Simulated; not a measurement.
# SnO3: a trial structure relaxed

Aim: relax a trial structure of SnO3 and see where it ends.

Program: an electronic-structure code. Level of theory: DFT PBE, scalar-relativistic, plane waves, PAW. These are calculated values, not measurements.

**1. The starting structure**

The structure is cubic, space group Fm-3m (No. 225). The conventional cell has a = 8.063 Å, b = 8.063 Å, c = 8.063 Å, α = 90.00°, β = 90.00°, γ = 90.00°. Sn (site symmetry -43m) has 12 O at 2.85 Å as nearest neighbours. O (site symmetry 4mm) has 8 O at 2.66 to 3.05 Å and 4 Sn at 2.85 Å as nearest neighbours.

Structure file:

```xyz
8
Lattice="0.0000 4.0314 4.0314 4.0314 0.0000 4.0314 4.0314 4.0314 0.0000" Properties=species:S:1:pos:R:3 pbc="T T T"
Sn    2.0157    2.0157    2.0157
Sn    6.0471    6.0471    6.0471
O     1.8781    4.0314    4.0314
O     6.1847    4.0314    4.0314
O     4.0314    1.8781    4.0314
O     4.0314    6.1847    4.0314
O     4.0314    4.0314    1.8781
O     4.0314    4.0314    6.1847
```

The cell is invented: random cell by space group and Wyckoff sites (Fm-3m, No. 225). Lengths come from tabulated atomic sizes and are only a guess.

**2. Probe: one point on a coarse mesh**

File input.yaml:

```yaml
crystal:
  lattice:
    - [0.0, 4.03138173, 4.03138173]
    - [4.03138173, 0.0, 4.03138173]
    - [4.03138173, 4.03138173, 0.0]
  atoms:
    - { symbol: Sn, position: [0.25, 0.25, 0.25] }
    - { symbol: Sn, position: [0.75, 0.75, 0.75] }
    - { symbol: O, position: [0.76706616, 0.23293384, 0.23293384] }
    - { symbol: O, position: [0.23293384, 0.76706616, 0.76706616] }
    - { symbol: O, position: [0.23293384, 0.76706616, 0.23293384] }
    - { symbol: O, position: [0.76706616, 0.23293384, 0.76706616] }
    - { symbol: O, position: [0.23293384, 0.23293384, 0.76706616] }
    - { symbol: O, position: [0.76706616, 0.76706616, 0.23293384] }
basis:
  ecutwfc: 420
kpoints:
  mp_grid: { grid: [4, 4, 4] }
hamiltonian:
  xc: pbe
scf:
  occupations: { method: gaussian, width: 0.1 }
  lower_state_search: "off"
output:
  forces: true
  stress: true
  eigenvalues: true
```

On the command line:

```console
> dft run input.yaml --threads 1 --pin off --max-ram 2560MiB --backend cpu --events-out ev --progress --plain --runs-dir out
```

The log of the run, cut to the lines that bear on the results:

```text
[...]
SCF converged after 7 iterations
Free energy (F): -15429.999268 eV
[...]
E sigma→0 (E₀):  -15429.934800 eV
Entropy (-TS):   -0.128937 eV (-16.117 meV/atom)
Fermi energy:    3.706106 eV
[...]
--- Forces (eV/Å), atoms counted from 1 ---
  atom   1  Sn     0.00000000     0.00000000     0.00000000
  atom   2  Sn     0.00000000     0.00000000    -0.00000000
  atom   3  O      0.05467750    -0.00000000    -0.00000000
  atom   4  O     -0.05467750     0.00000000    -0.00000000
  atom   5  O      0.00000000     0.05467750    -0.00000000
  atom   6  O     -0.00000000    -0.05467750    -0.00000000
  atom   7  O     -0.00000000     0.00000000     0.05467750
  atom   8  O      0.00000000     0.00000000    -0.05467750
[...]
--- Stress (GPa, compression-positive) ---
      -19.193867      -0.000000      -0.000000
        0.000000     -19.193867       0.000000
       -0.000000      -0.000000     -19.193867
  P = ⅓ Tr σ = -19.1939 GPa (-191.939 kbar)
--- Band table (eV; the first three rows and the last of 8) ---
[...]
```

Run time: 1.9 s. Hardware: 1 thread of Intel Xeon Platinum 8375C at 2.90GHz (Ice Lake), shared host; peak memory 0.43 GiB.

Read-out: pressure -19.2 GPa, largest force 0.05 eV/Å, gap on this mesh none (metal). A cheap, loose relaxation comes first.

**3. Rough relaxation on the coarse mesh**

Changes to input.yaml since step 2:

```diff
@@ -27 +27,6 @@
   eigenvalues: true
+relax:
+  adjacent_minimum: "off"
+  f_tol: 0.04
+  max_steps: 70
+  cell: { stress_tol: 0.4 }
```

On the command line:

```console
> dft run input.yaml --threads 1 --pin off --max-ram 2560MiB --backend cpu --events-out ev --progress --plain --runs-dir out
```

The log of the run:

```text
Warning: RAYON_NUM_THREADS=1 ignored (pool sized by the plan → 1); use --threads N
Engine: dft, x86_64-unknown-linux-gnu
Pseudopotentials: kind: paw
Pseudopotential: Sn, paw, valence charge 14, recommended cutoff 420 eV (normal), Sn.paw
Pseudopotential: O, paw, valence charge 6, recommended cutoff 420 eV (normal), O.paw
Functional definition: PBE
  parameter kappa = 0.804
  parameter beta = 0.06672455060314922
  exchange = pbe_x(kappa = kappa, mu = beta*pi^2/3)
  correlation = pbe_c(beta = beta)
Crystal: 8 atoms, lattice volume = 131.036 Å³
Basis set: ecut = 420 eV, 2637 PW (Γ), exchange–correlation on 80×80×80 points (8 copies of the dense FFT grid, shifted against one another)
Bands: 40, of which v1, the nominal top of the filled ones, is band 32 counted from 1 (31 counted from 0)
Symmetry: 48 space group operations
Space group: Fm-3m (ITA 225), of the structure as read, at distance tolerance 5.1e-5 Å
k-points: 8 of 64
Non-local potential: Sn, projectors of the file, l = 0: 2, l = 1: 2, l = 2: 2, l = 3: 2
Non-local potential: O, projectors of the file, l = 0: 2, l = 1: 2, l = 2: 1
PAW form: soft (Blöchl's): semilocal exchange-correlation on the pseudo side does not see the compensation charge
PAW one-centre angular grid: Sn, 590 points (default); XC on 64 Gauss nodes
PAW one-centre angular grid: O, 110 points (default); XC on 64 Gauss nodes
Initial density: superposition of atomic densities (neutral atoms: chi_scale 0, normalization atom), corrected by the library's trained network
Initial wavefunctions: pseudopotential atomic-orbital guess
Functional: x = pbe(κ = 0.804, μ = 0.2195149727645171), c = pbe(β = 0.06672455060314922)
SCF iter   1: F=—  HF=-15430.011498 eV  |F-HF|=—  |Δ(HF+E_count)|=         —  Δρ=1.29e-2  dr2=7.59e-2  ethr=1.77e-3  ⟨swp⟩=7.5  Hψ=1337  notcnv=0
preconditioner: auto → LDOS  [metal: Δε(μ)=0.005 eV  Ē_g=12.913 eV  σ=0.100 eV  W_gap=0.03  n_scr=26 (ndim 8)  ℏωp=26.0 eV  f_vac=0.010  D(μ)=23.95/eV (n_scr^D=410)  β→1.0]
SCF iter   2: F=—  HF=-15430.011601 eV  |F-HF|=—  |Δ(HF+E_count)|=   1.03e-4  Δρ=1.39e-2  dr2=6.38e-2  ethr=1.19e-4  ⟨swp⟩=2.0  Hψ=548  notcnv=0
SCF iter   3: F=—  HF=-15429.999620 eV  |F-HF|=—  |Δ(HF+E_count)|=   1.20e-2  Δρ=1.37e-3  dr2=2.65e-3  ethr=9.96e-5  ⟨swp⟩=1.0  Hψ=319  notcnv=0
SCF iter   4: F=—  HF=-15429.999303 eV  |F-HF|=—  |Δ(HF+E_count)|=   3.17e-4  Δρ=3.83e-4  dr2=1.09e-4  ethr=4.15e-6  ⟨swp⟩=2.4  Hψ=404  notcnv=0
SCF iter   5: F=—  HF=-15429.999281 eV  |F-HF|=—  |Δ(HF+E_count)|=   2.19e-5  Δρ=1.17e-4  dr2=1.11e-5  ethr=1.70e-7  ⟨swp⟩=2.0  Hψ=548  notcnv=0
SCF iter   6: F=—  HF=-15429.999268 eV  |F-HF|=—  |Δ(HF+E_count)|=   1.31e-5  Δρ=2.76e-5  dr2=4.77e-7  ethr=1.73e-8  ⟨swp⟩=2.0  Hψ=489  notcnv=0
SCF iter   7: F=-15429.999268 eV  HF=-15429.999268 eV  |F-HF|=4.37e-9  |Δ(HF+E_count)|=   2.30e-7  Δρ=4.88e-6  dr2=2.38e-8  ethr=1.56e-10  ⟨swp⟩=6.1  Hψ=1222  notcnv=0
SCF 1 converged in 7 iterations: F = -15429.999268 eV  dr2 = 2.38e-8
relax step   1: F+E_penalty+E_count = -15429.99926812 eV  Δ(F+E_penalty+E_count) = +0.000e0 eV  max|allowed force component| = 5.468e-2 eV/Å  Δτ_max = 0.0000 Å  P = -19.194 GPa  Ω = 131.036 Å³  (7 SCF iters, dr2 threshold 1.00e-7 eV, accepted)
Crystal: 8 atoms, lattice volume = 112.577 Å³
Basis set: ecut = 420 eV, 2229 PW (Γ), exchange–correlation on 80×80×80 points (8 copies of the dense FFT grid, shifted against one another)
Initial density: handed on by an earlier stage of this run
Initial wavefunctions: those handed on with the density
iter 1 solved again at ethr=9.55e-5 eV; its pass at ethr=3.10e-3 eV (dr2=6.11e-2 eV) is discarded
SCF iter   1: F=—  HF=-15432.385822 eV  |F-HF|=—  |Δ(HF+E_count)|=         —  Δρ=9.09e-3  dr2=6.11e-2  ethr=9.55e-5  ⟨swp⟩=1.1  Hψ=1528  notcnv=0
preconditioner: auto → Kerker (q_TF=auto, 2.483 Å⁻¹)  [metal: Δε(μ)=0.060 eV  Ē_g=13.580 eV  σ=0.100 eV  W_gap=0.31  n_scr=26 (ndim 8)  ℏωp=28.0 eV  f_vac=0.006  D(μ)=19.95/eV (n_scr^D=330)]
SCF iter   2: F=—  HF=-15432.379012 eV  |F-HF|=—  |Δ(HF+E_count)|=   6.81e-3  Δρ=5.11e-3  dr2=1.90e-2  ethr=9.55e-5  ⟨swp⟩=1.0  Hψ=320  notcnv=0
SCF iter   3: F=—  HF=-15432.376184 eV  |F-HF|=—  |Δ(HF+E_count)|=   2.83e-3  Δρ=7.38e-4  dr2=5.37e-4  ethr=2.96e-5  ⟨swp⟩=2.9  Hψ=470  notcnv=0
SCF iter   4: F=—  HF=-15432.376337 eV  |F-HF|=—  |Δ(HF+E_count)|=   1.53e-4  Δρ=1.99e-4  dr2=7.13e-5  ethr=8.39e-7  ⟨swp⟩=2.0  Hψ=396  notcnv=0
SCF iter   5: F=—  HF=-15432.376362 eV  |F-HF|=—  |Δ(HF+E_count)|=   2.50e-5  Δρ=9.77e-5  dr2=9.35e-6  ethr=1.11e-7  ⟨swp⟩=2.6  Hψ=508  notcnv=0
SCF iter   6: F=—  HF=-15432.376364 eV  |F-HF|=—  |Δ(HF+E_count)|=   1.83e-6  Δρ=2.62e-5  dr2=1.67e-6  ethr=1.46e-8  ⟨swp⟩=2.0  Hψ=546  notcnv=0
SCF iter   7: F=-15432.376364 eV  HF=-15432.376364 eV  |F-HF|=2.27e-8  |Δ(HF+E_count)|=   2.69e-7  Δρ=1.04e-5  dr2=1.28e-7  ethr=1.25e-9  ⟨swp⟩=6.0  Hψ=1174  notcnv=0
SCF 2 converged in 7 iterations: F = -15432.376364 eV  dr2 = 1.28e-7
relax step   2: F+E_penalty+E_count = -15432.37636415 eV  Δ(F+E_penalty+E_count) = -2.377e0 eV  max|allowed force component| = 4.127e-1 eV/Å  Δτ_max = 0.0142 Å  P = -20.037 GPa  Ω = 112.577 Å³  energy of the carried Pulay correction = +7.500e-2 eV  (7 SCF iters, dr2 threshold 8.00e-7 eV, accepted)
Crystal: 8 atoms, lattice volume = 96.311 Å³
Basis set: ecut = 420 eV, 1893 PW (Γ), exchange–correlation on 80×80×80 points (8 copies of the dense FFT grid, shifted against one another)
iter 1 solved again at ethr=2.32e-4 eV; its pass at ethr=3.10e-3 eV (dr2=1.49e-1 eV) is discarded
SCF iter   1: F=—  HF=-15434.552879 eV  |F-HF|=—  |Δ(HF+E_count)|=         —  Δρ=1.54e-2  dr2=1.48e-1  ethr=2.32e-4  ⟨swp⟩=1.0  Hψ=1551  notcnv=0
preconditioner: auto → Kerker (q_TF=auto, 2.549 Å⁻¹)  [metal: Δε(μ)=0.042 eV  Ē_g=14.435 eV  σ=0.100 eV  W_gap=0.23  n_scr=26 (ndim 8)  ℏωp=30.3 eV  f_vac=0.001  D(μ)=14.43/eV (n_scr^D=258)]
SCF iter   2: F=—  HF=-15434.527159 eV  |F-HF|=—  |Δ(HF+E_count)|=   2.57e-2  Δρ=7.75e-3  dr2=3.79e-2  ethr=2.32e-4  ⟨swp⟩=2.1  Hψ=358  notcnv=0
SCF iter   3: F=—  HF=-15434.520813 eV  |F-HF|=—  |Δ(HF+E_count)|=   6.35e-3  Δρ=1.29e-3  dr2=9.54e-4  ethr=5.92e-5  ⟨swp⟩=2.5  Hψ=461  notcnv=0
SCF iter   4: F=—  HF=-15434.521053 eV  |F-HF|=—  |Δ(HF+E_count)|=   2.40e-4  Δρ=2.76e-4  dr2=8.93e-5  ethr=1.49e-6  ⟨swp⟩=2.2  Hψ=464  notcnv=0
SCF iter   5: F=—  HF=-15434.521088 eV  |F-HF|=—  |Δ(HF+E_count)|=   3.54e-5  Δρ=1.15e-4  dr2=1.16e-5  ethr=1.40e-7  ⟨swp⟩=2.0  Hψ=487  notcnv=0
SCF iter   6: F=—  HF=-15434.521092 eV  |F-HF|=—  |Δ(HF+E_count)|=   3.65e-6  Δρ=3.42e-5  dr2=1.81e-6  ethr=1.80e-8  ⟨swp⟩=3.0  Hψ=627  notcnv=0
SCF iter   7: F=-15434.521093 eV  HF=-15434.521093 eV  |F-HF|=7.95e-8  |Δ(HF+E_count)|=   9.31e-7  Δρ=1.21e-5  dr2=2.18e-7  ethr=1.25e-9  ⟨swp⟩=6.0  Hψ=1260  notcnv=0
SCF 3 converged in 7 iterations: F = -15434.521093 eV  dr2 = 2.18e-7
relax step   3: F+E_penalty+E_count = -15434.52109268 eV  Δ(F+E_penalty+E_count) = -2.145e0 eV  max|allowed force component| = 4.731e-1 eV/Å  Δτ_max = 0.0508 Å  P = -16.970 GPa  Ω = 96.311 Å³  energy of the carried Pulay correction = +1.512e-1 eV  (7 SCF iters, dr2 threshold 8.00e-7 eV, accepted)
[... 12 lines left out ...]
relax step   4: F+E_penalty+E_count = -15435.69777848 eV  Δ(F+E_penalty+E_count) = -1.177e0 eV  max|allowed force component| = 1.089e-1 eV/Å  Δτ_max = 0.0632 Å  P = -1.085 GPa  Ω = 81.488 Å³  energy of the carried Pulay correction = +2.308e-1 eV  (7 SCF iters, dr2 threshold 8.00e-7 eV, accepted)
[... 12 lines left out ...]
relax step   5: F+E_penalty+E_count = -15435.70577967 eV  Δ(F+E_penalty+E_count) = -8.001e-3 eV  max|allowed force component| = 3.193e-3 eV/Å  Δτ_max = 0.0091 Å  P = +0.006 GPa  Ω = 80.902 Å³  energy of the carried Pulay correction = +2.342e-1 eV  (6 SCF iters, dr2 threshold 8.00e-7 eV, accepted)
[... 12 lines left out ...]
relax step   6: F+E_penalty+E_count = -15435.66848587 eV  Δ(F+E_penalty+E_count) = +3.729e-2 eV  max|allowed force component| = 3.193e-3 eV/Å  Δτ_max = 0.0000 Å  P = -0.892 GPa  Ω = 80.902 Å³  stress off target by 8.92e-1 GPa  SCF on the basis re-selected at this cell (its energy is not comparable with the rows above)  (6 SCF iters)
[... 13 lines left out ...]
relax step   7: F+E_penalty+E_count = -15435.67219311 eV  Δ(F+E_penalty+E_count) = -3.707e-3 eV  max|allowed force component| = 2.250e-3 eV/Å  Δτ_max = 0.0005 Å  P = +0.052 GPa  Ω = 80.441 Å³  energy of the carried Pulay correction = +2.490e-3 eV  (6 SCF iters, dr2 threshold 8.00e-7 eV, accepted)
iter 1 solved again at ethr=4.56e-8 eV; its pass at ethr=3.10e-3 eV (dr2=2.92e-5 eV) is discarded
SCF iter   1: F=—  HF=-15435.668468 eV  |F-HF|=—  |Δ(HF+E_count)|=         —  Δρ=7.81e-5  dr2=7.48e-7  ethr=4.56e-8  ⟨swp⟩=3.1  Hψ=2089  notcnv=0
preconditioner: auto → Kerker (q_TF=auto, 2.626 Å⁻¹)  [metal: Δε(μ)=0.038 eV  Ē_g=15.623 eV  σ=0.100 eV  W_gap=0.21  n_scr=26 (ndim 8)  ℏωp=33.1 eV  f_vac=0.000  D(μ)=10.90/eV (n_scr^D=168)]
SCF iter   2: F=—  HF=-15435.668448 eV  |F-HF|=—  |Δ(HF+E_count)|=   1.91e-5  Δρ=3.82e-5  dr2=1.42e-7  ethr=1.17e-9  ⟨swp⟩=2.4  Hψ=544  notcnv=0
SCF iter   3: F=—  HF=-15435.668449 eV  |F-HF|=—  |Δ(HF+E_count)|=   3.78e-7  Δρ=6.64e-6  dr2=7.77e-9  ethr=2.21e-10  ⟨swp⟩=2.0  Hψ=494  notcnv=0
iter 4 did not close the SCF: its close was put off for the readings that it lacked (scf_convergence_deferred on its scf_iter line)
SCF iter   4: F=-15435.668449 eV  HF=-15435.668449 eV  |F-HF|=1.82e-11  |Δ(HF+E_count)|=   1.22e-8  Δρ=4.06e-7  dr2=1.13e-10  ethr=1.21e-11  ⟨swp⟩=2.0  Hψ=480  notcnv=0
iter 5 did not close the SCF: its close was put off for the readings that it lacked (scf_convergence_deferred on its scf_iter line)
SCF iter   5: F=-15435.668449 eV  HF=-15435.668449 eV  |F-HF|=1.09e-11  |Δ(HF+E_count)|=  3.09e-11  Δρ=1.98e-7  dr2=4.15e-11  ethr=1.00e-12  ⟨swp⟩=1.1  Hψ=321  notcnv=0
SCF iter   6: F=-15435.668449 eV  HF=-15435.668449 eV  |F-HF|=1.82e-12  |Δ(HF+E_count)|=  1.64e-11  Δρ=8.14e-8  dr2=6.03e-12  ethr=1.00e-12  ⟨swp⟩=2.0  Hψ=727  notcnv=0
SCF 8 converged in 6 iterations: F = -15435.668449 eV  dr2 = 6.03e-12
relax step   8: F+E_penalty+E_count = -15435.66844879 eV  Δ(F+E_penalty+E_count) = +3.744e-3 eV  max|allowed force component| = 2.250e-3 eV/Å  Δτ_max = 0.0000 Å  P = +0.013 GPa  Ω = 80.441 Å³  stress off target by 1.33e-2 GPa  SCF on the basis re-selected at this cell (its energy is not comparable with the rows above)  (6 SCF iters)
basis re-selected at this cell: Δ(F+E_penalty+E_count) = +3.744e-3 eV, ΔP = -0.038 GPa vs the last step (what re-selecting the basis moved, of the pressure what is left beyond the Pulay correction that the steps carried, after the strain that the cell walked since its last selection, with what the two solves' SCF thresholds leave and, on support functions, any second-order correction that the steps lacked; it is no measure of the basis error at this ecutwfc). This SCF's stress stands 1.33e-2 GPa from its target on what of the cell is left free (relax.cell.stress_tol is 4.00e-1 GPa) and its largest allowed force component is 2.25e-3 eV/Å (relax.f_tol is 4.00e-2 eV/Å): within both
SCF converged after 6 iterations
Free energy (F): -15435.668449 eV
Harris-Foulkes:  -15435.668449 eV  (|F-HF|=1.82e-12)
Internal energy: -15435.613941 eV  (E = F + TS)
E sigma→0 (E₀):  -15435.641195 eV
Entropy (-TS):   -0.054508 eV (-6.813 meV/atom)
Fermi energy:    10.838833 eV
--- Per-component energies (eV) ---
  E_band       = -39.643848
  E_kinetic    = 1405.607833
  E_local      = -2524.116837  (includes V_loc(G=0)·N_el)
  E_nonlocal   = 230.379329
  E_hartree    = 1265.984759
  E_xc         = -1196.619494
  E_vxc        = -743.752449  (∫ρ·V_xc dr)
  E_paw        = -9229.090501  (= ΣΔE_a)
  E_vpaw       = -939.744602  (= ΣTr[D̂ρ^β])
  E_aug_tail   = 0.013383  (compensation charges beyond the density's cutoff)
  E_ewald      = -5387.772412
  E_smearing   = -0.054508  (= −TS)
  E_closure    = -0.000000  (closes the sum)
  Σ components = -15435.668449   (vs F -15435.668449, Δ=0.00e0)
--- Forces (eV/Å), atoms counted from 1 ---
  atom   1  Sn     0.00000000     0.00000000    -0.00000000
  atom   2  Sn    -0.00000000     0.00000000     0.00000000
  atom   3  O     -0.00225038     0.00000000     0.00000000
  atom   4  O      0.00225038    -0.00000000    -0.00000000
  atom   5  O     -0.00000000    -0.00225038    -0.00000000
  atom   6  O      0.00000000     0.00225038     0.00000000
  atom   7  O      0.00000000     0.00000000    -0.00225038
  atom   8  O     -0.00000000    -0.00000000     0.00225038
  max |Σ_I F_I| component: 1.73e-18 eV/Å
--- Stress (GPa, compression-positive) ---
        0.013254       0.000000       0.000000
        0.000000       0.013254       0.000000
        0.000000      -0.000000       0.013254
  P = ⅓ Tr σ = 0.0133 GPa (0.133 kbar)
--- Band table (eV; the first three rows and the last of 8) ---
  k-point 0: bands = ["-10.6322", "-10.6322", "-10.6322", "-10.5857", "-10.5857", "-10.3399", "-10.3399", "-10.3399", "-10.3023", "-10.3023", "-9.1332", "-5.8496", "-5.8496", "-5.8496", "-5.0068", "-5.0068", "4.0953", "4.0953", "4.0953", "4.9970", "5.4813", "5.4813", "5.4813", "7.6649", "7.8903", "9.1437", "9.1437", "9.1437", "10.8320", "10.8320", "10.8320", "10.9628", "10.9628", "10.9628", "11.4060", "11.4060", "20.5461", "20.5461", "20.5461", "21.7563"]
  k-point 1: bands = ["-10.5874", "-10.5702", "-10.5702", "-10.5420", "-10.5420", "-10.3694", "-10.3602", "-10.3602", "-10.3364", "-10.3364", "-8.7688", "-6.4688", "-5.8415", "-5.8415", "-5.2550", "-5.2550", "3.5789", "4.4396", "4.6888", "4.6888", "5.6464", "5.9916", "5.9916", "8.6157", "8.7615", "8.7615", "9.3654", "9.6389", "10.2934", "10.2934", "10.5564", "10.9252", "10.9252", "11.1838", "11.2138", "11.2138", "18.7949", "19.3707", "20.0951", "20.0951"]
  k-point 2: bands = ["-10.4749", "-10.4748", "-10.4713", "-10.4713", "-10.4713", "-10.4713", "-10.4069", "-10.4069", "-10.4069", "-10.4069", "-7.7372", "-7.7362", "-5.6650", "-5.6650", "-5.6644", "-5.6644", "3.5385", "3.5393", "5.9534", "5.9534", "5.9541", "5.9541", "7.2677", "7.2682", "8.9097", "8.9097", "8.9108", "8.9108", "9.9332", "9.9339", "11.0518", "11.0518", "11.0521", "11.0521", "12.4784", "12.4791", "16.5727", "16.5730", "19.6060", "19.6060"]
  k-point 7: bands = ["-10.5401", "-10.5400", "-10.4730", "-10.4730", "-10.4009", "-10.4009", "-10.3932", "-10.3932", "-10.3673", "-10.3672", "-7.2880", "-7.2869", "-6.6493", "-6.6493", "-5.3852", "-5.3850", "3.2316", "3.2316", "6.8326", "6.8328", "7.0614", "7.0614", "7.6838", "7.6838", "8.0733", "8.0753", "8.3609", "8.3616", "10.0658", "10.0658", "10.1031", "10.1031", "10.9373", "10.9375", "13.4058", "13.4058", "16.8796", "16.8800", "18.4833", "18.4838"]
--- Relaxed structure (6 steps of the walk, 6 accepted, 2 SCFs on fresh bases) ---
  F+E_penalty+E_count = -15435.66844879 eV   max|allowed force component| = 2.250e-3 eV/Å   (the final SCF, on the basis selected at the relaxed cell)
  cell:  # Å, volume = 80.4405 Å³
    - [-9.633437756692251e-34, 3.426217861496902, 3.426217861496902]
    - [3.426217861496902, 1.448996428853712e-34, 3.426217861496902]
    - [3.426217861496902, 3.426217861496902, -5.381986709745967e-34]
  atoms:
    - { symbol: Sn, position: [0.25, 0.25, 0.25] }
    - { symbol: Sn, position: [0.75, 0.75, 0.75] }
    - { symbol: O, position: [0.7499768903040793, 0.2500231096959207, 0.2500231096959207] }
    - { symbol: O, position: [0.2500231096959208, 0.7499768903040792, 0.7499768903040791] }
    - { symbol: O, position: [0.2500231096959207, 0.7499768903040793, 0.2500231096959207] }
    - { symbol: O, position: [0.7499768903040792, 0.2500231096959208, 0.7499768903040791] }
    - { symbol: O, position: [0.2500231096959207, 0.2500231096959207, 0.7499768903040793] }
    - { symbol: O, position: [0.7499768903040792, 0.7499768903040792, 0.2500231096959208] }
```

It took 16 s on 1 thread of Intel Xeon Platinum 8375C at 2.90GHz (Ice Lake), shared host; peak memory 0.46 GiB.

The steps of the relaxation:

```csv
step,energy from step 1 (eV/cell),largest force component (eV/Å),pressure (GPa),volume (Å³)
1,0.0000,0.0547,-19.19,131.04
2,-2.3771,0.4127,-20.04,112.58
3,-4.5218,0.4731,-16.97,96.31
4,-5.6985,0.1089,-1.08,81.49
5,-5.7065,0.0032,0.01,80.90
6,-5.6692,0.0032,-0.89,80.90
7,-5.6729,0.0022,0.05,80.44
8,-5.6692,0.0022,0.01,80.44
```

Step 1 is the start. Steps 6, 8 each repeat the geometry before them on a plane-wave basis chosen anew, so the energy can jump there without any move.

Lengths and angles in the start's conventional setting:

|  | before | after | change |
| --- | --- | --- | --- |
| a (Å) | 8.063 | 6.852 | -15.0 % |
| b (Å) | 8.063 | 6.852 | -15.0 % |
| c (Å) | 8.063 | 6.852 | -15.0 % |
| volume (Å³/atom) | 16.38 | 10.06 | -38.6 % |
| shortest distance (Å) | 2.656 | 2.422 | -8.8 % |
| space group (0.01 Å) | Fm-3m | Pm-3m | changed |

[end of part 1 of 2]
